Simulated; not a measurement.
**PbS2 (2H monolayer type, one sheet): Wannier inputs, tried as typed**

Which of these Wannier inputs for PbS2 (2H monolayer type, one sheet) end well? Each is run as it stands.

Program: an electronic-structure code. Level of theory: plane waves, PAW; the settings change from run to run, as each input shows. These are calculated values, not measurements.

1 further run of the same task is left out (it didn't finish).

**1. The system as given**

Symmetry: P-6m2, No. 187, hexagonal system. The conventional cell has a = 3.726 Å, b = 3.726 Å, c = 30.401 Å, α = 90.00°, β = 90.00°, γ = 120.00°. Pb (site symmetry -6m2) has 6 S at 2.72 Å as nearest neighbours. S (site symmetry 3m) is surrounded by 3 Pb at 2.72 Å.

Structure file:

```
Pb S
1.0
     3.72648    0.00000    0.00000
    -1.86324    3.22723    0.00000
     0.00000    0.00000   30.40083
Pb S
1 2
Cartesian
  0.0000 2.1515 9.0000
  1.8632 1.0757 10.6656
  1.8632 1.0757 7.3344
```

The cell was relaxed beforehand with r2SCAN; those runs aren't shown. The cell holds one sheet and vacuum, and is periodic in the plane alone; ε, where given, is a mean over the whole height of the cell, so ε₂ and ε₁ − 1 scale inversely with that height and aren't the sheet's own values. No run includes spin-orbit coupling, which matters for Pb.

**2. Run 1**

input.yaml

```yaml
crystal:
  lattice:
    - [3.7264841469, 0.0, 0.0]
    - [-1.8632420734, 3.2272299381, 0.0]
    - [0.0, 0.0, 30.4008299968]
  atoms:
    - { symbol: Pb, position: [0.3333333333, 0.6666666667, 0.2960445488] }
    - { symbol: S, position: [0.6666666667, 0.3333333333, 0.350832075] }
    - { symbol: S, position: [0.6666666667, 0.3333333333, 0.2412570226] }
  periodic: [true, true, false]
kpoints:
  mp_grid: { grid: [6, 6, 1] }
  band_path:
    path:
      - [0, 0, 0]
      - [0.5, 0, 0]
      - [0.3333333333333, 0.3333333333333, 0]
      - [0, 0, 0]
    npoints: 10
hamiltonian:
  xc: pbe
scf:
  occupations: { method: fixed }
  n_extra_bands: 8
output:
  forces: false
  stress: false
  eigenvalues: true
  wannier:
    kmesh: [6, 6, 1]
    projections: [{ species: S, l: s, shell: 3 }, { species: S, l: p, shell: 3 }]
    minimise: true
    write_hr: true
    conv_tol: 1.0e-08
    max_iter: 1000
    disentanglement: { window: [-7.02, -6.47] }
```

Output:

```text
scf.n_extra_bands = 8 over 13 filled bands (N_el = 26.0): the run solves 21 bands
Engine: dft, x86_64-unknown-linux-gnu
Pseudopotentials: kind: paw
Pseudopotential: Pb, paw, valence charge 14, recommended cutoff 420 eV (normal), Pb.paw
Pseudopotential: S, paw, valence charge 6, recommended cutoff 420 eV (normal), S.paw
Functional definition: PBE
  parameter kappa = 0.804
  parameter beta = 0.06672455060314922
  exchange = pbe_x(kappa = kappa, mu = beta*pi^2/3)
  correlation = pbe_c(beta = beta)
Crystal: 3 atoms, lattice volume = 365.607 Å³
Basis set: ecut = 420 eV, 7169 PW (Γ)
Bands: 21, of which v1, the nominal top of the filled ones, is band 13 counted from 1 (12 counted from 0)
Symmetry: 12 space group operations
Space group: P-6m2 (ITA 187), of the structure as read, at distance tolerance 7.2e-5 Å
k-points: 7 of 36 (time reversal used)
Non-local potential: Pb, projectors of the file, l = 0: 2, l = 1: 2, l = 2: 2, l = 3: 2
Non-local potential: S, projectors of the file, l = 0: 2, l = 1: 2, l = 2: 2
PAW form: soft (Blöchl's): semilocal exchange-correlation on the pseudo side does not see the compensation charge
PAW one-centre angular grid: Pb, 590 points (default); XC on 64 Gauss nodes
PAW one-centre angular grid: S, 110 points (default); XC on 64 Gauss nodes
Initial density: superposition of atomic densities (neutral atoms: chi_scale 0, normalization atom), corrected by the library's trained network
Initial wavefunctions: pseudopotential atomic-orbital guess
Functional: x = pbe(κ = 0.804, μ = 0.2195149727645171), c = pbe(β = 0.06672455060314922)
SCF iter   1: F=—  HF=-13709.743407 eV  |F-HF|=—  |Δ(HF+E_count)|=         —  Δρ=1.89e-3  dr2=3.40e-2  ethr=1.77e-3  ⟨swp⟩=7.7  Hψ=842  notcnv=0  defer=42
preconditioner: auto → none  [insulator: Δε(μ)=0.202 eV  Ē_g=15.350 eV  n_scr=16 (ndim 8)  ℏωp=9.9 eV  f_vac=0.766  ε∞_Penn≈1.4]
SCF iter   2: F=—  HF=-13709.743058 eV  |F-HF|=—  |Δ(HF+E_count)|=   3.49e-4  Δρ=1.41e-3  dr2=2.33e-2  ethr=1.31e-4  ⟨swp⟩=4.9  Hψ=376  notcnv=0  defer=42
SCF iter   3: F=—  HF=-13709.738273 eV  |F-HF|=—  |Δ(HF+E_count)|=   4.78e-3  Δρ=6.28e-4  dr2=9.05e-4  ethr=8.96e-5  ⟨swp⟩=3.1  Hψ=196  notcnv=0  defer=42
SCF iter   4: F=—  HF=-13709.739504 eV  |F-HF|=—  |Δ(HF+E_count)|=   1.23e-3  Δρ=1.39e-4  dr2=1.02e-4  ethr=3.48e-6  ⟨swp⟩=3.6  Hψ=293  notcnv=0  defer=42
SCF iter   5: F=—  HF=-13709.739527 eV  |F-HF|=—  |Δ(HF+E_count)|=   2.32e-5  Δρ=4.53e-5  dr2=6.33e-6  ethr=3.92e-7  ⟨swp⟩=3.1  Hψ=250  notcnv=0  defer=42
SCF iter   6: F=—  HF=-13709.739595 eV  |F-HF|=—  |Δ(HF+E_count)|=   6.82e-5  Δρ=1.43e-5  dr2=7.16e-7  ethr=2.43e-8  ⟨swp⟩=3.7  Hψ=349  notcnv=0  defer=42
SCF iter   7: F=-13709.739595 eV  HF=-13709.739595 eV  |F-HF|=1.69e-9  |Δ(HF+E_count)|=   1.82e-7  Δρ=3.05e-6  dr2=2.62e-8  ethr=3.85e-10  ⟨swp⟩=23.1  Hψ=1471  notcnv=0
SCF 1 converged in 7 iterations: F = -13709.739595 eV  dr2 = 2.62e-8
NSCF: frozen V_eff on 31 k-points, pencils in batches of 32, up to order 96
NSCF: frozen V_eff on 10 k-points, pencils in batches of 32, up to order 84
the Wannier pass solved 10 of the 36 points of its mesh, and has the states at the others by symmetry: states obtained by the crystal's operations at points that were solved too leave a residual of 1.76e-13 eV (read by the count's bands and the next), within 8.33e-6 eV
SCF converged after 7 iterations
Free energy (F): -13709.739595 eV
Harris-Foulkes:  -13709.739595 eV  (|F-HF|=1.69e-9)
Internal energy: -13709.739595 eV  (E = F + TS)
E sigma→0 (E₀):  -13709.739595 eV
Fermi energy:    -6.521522 eV
--- Per-component energies (eV) ---
  E_band       = -412.844353
  E_kinetic    = 501.558347
  E_local      = -32666.031319  (includes V_loc(G=0)·N_el)
  E_nonlocal   = 410.084381
  E_hartree    = 15999.539038
  E_xc         = -410.829712
  E_vxc        = -302.254715  (∫ρ·V_xc dr)
  E_paw        = -11612.881448  (= ΣΔE_a)
  E_vpaw       = -355.270505  (= ΣTr[D̂ρ^β])
  E_aug_tail   = 0.000052  (compensation charges beyond the density's cutoff)
  E_ewald      = 14068.821065
  E_smearing   = -0.000000  (= −TS)
  E_closure    = 0.000000  (closes the sum)
  Σ components = -13709.739595   (vs F -13709.739595, Δ=0.00e0)
--- Band table (eV; the first three rows and the last of 7) ---
  k-point 0: bands = ["-23.0918", "-23.0918", "-22.9991", "-22.9389", "-22.9389", "-19.9797", "-18.3065", "-12.9839", "-7.7706", "-7.1045", "-7.1045", "-6.5215", "-6.5215", "-6.1117", "-2.0831", "-1.1825 (-1.1825°)", "-1.1825 (-1.1825°)", "-0.4821 (-0.4849°)", "-0.2461 (-0.2569°)", "0.5641", "0.6754"]
  k-point 1: bands = ["-23.1171", "-23.0515", "-22.9938", "-22.9702", "-22.9464", "-19.6682", "-18.0725", "-13.0974", "-8.5323", "-7.9135", "-7.5061", "-7.2471", "-6.6339", "-5.3731", "-2.2474", "-1.1319 (-1.1319°)", "-0.8401 (-0.8401°)", "-0.1444 (-0.1463°)", "0.0728 (0.0664°)", "0.9243", "1.0280"]
  k-point 2: bands = ["-23.1691", "-23.0949", "-22.9696", "-22.9614", "-22.9134", "-18.8611", "-17.5625", "-13.7501", "-9.6782", "-9.2726", "-8.1680", "-6.9644", "-6.8407", "-5.8624", "-2.9922", "-1.0917", "-0.6830", "0.6899 (0.6897°)", "0.9430 (0.9420°)", "1.9405", "2.0363"]
  k-point 6: bands = ["-23.1258", "-23.1064", "-23.0127", "-22.9965", "-22.8894", "-17.9766", "-17.1382", "-14.4234", "-10.4464", "-9.6078", "-9.3061", "-8.1956", "-6.5919", "-5.6156", "-3.3852", "0.1618", "0.2078", "2.0727", "2.4866", "2.5876", "2.7537"]
  ° read free of the cell's end (the report's vacuum.weakly_bound_levels)
```

Run time: 3.9 s. Hardware: 1 × NVIDIA H100 80GB HBM3 with 2 threads of AMD EPYC 7R13 (Zen 3), shared host; peak host memory 1.3 GiB.

**Diagnosis.** It ended in an error. The outer window holds fewer states than functions. Fix: widen it.

**3. Run 2**

Edit input.yaml of step 2 so:

```diff
@@ -23,3 +23,3 @@
   occupations: { method: fixed }
-  n_extra_bands: 8
+  n_extra_bands: 6
 output:
@@ -30,3 +30,3 @@
     kmesh: [6, 6, 1]
-    projections: [{ species: S, l: s, shell: 3 }, { species: S, l: p, shell: 3 }]
+    projections: [{ species: Pb, l: f }]
     minimise: true
@@ -35,2 +35 @@
     max_iter: 1000
-    disentanglement: { window: [-7.02, -6.47] }
```

Output:

```text
Error: inconsistent input (output.wannier.projections): output.wannier: the Pb pseudopotential carries no l=3 pseudo-atomic shell — pick an l its table provides
```

It took 0.07 s on 2 threads of AMD EPYC 7R13 (Zen 3), shared host; peak memory 0.18 GiB.

What is wrong: Refused before any calculation. F orbitals are asked of an element that binds none here. Cure: project on valence shells.

**4. How the runs ended**

```tsv
run	settings	ended	fault	time
1	PBE, 8 functions, 6×6×1, window -7.02 to -6.47 eV	stopped by an error	the outer window holds fewer states than functions	3.9 s
2	PBE, 7 functions, 6×6×1	refused	f orbitals are asked of an element that binds none here	0.07 s
```

**Reading.** 1 stopped by an error, 1 refused. No run passed without a fault or warning, so no result is quoted.
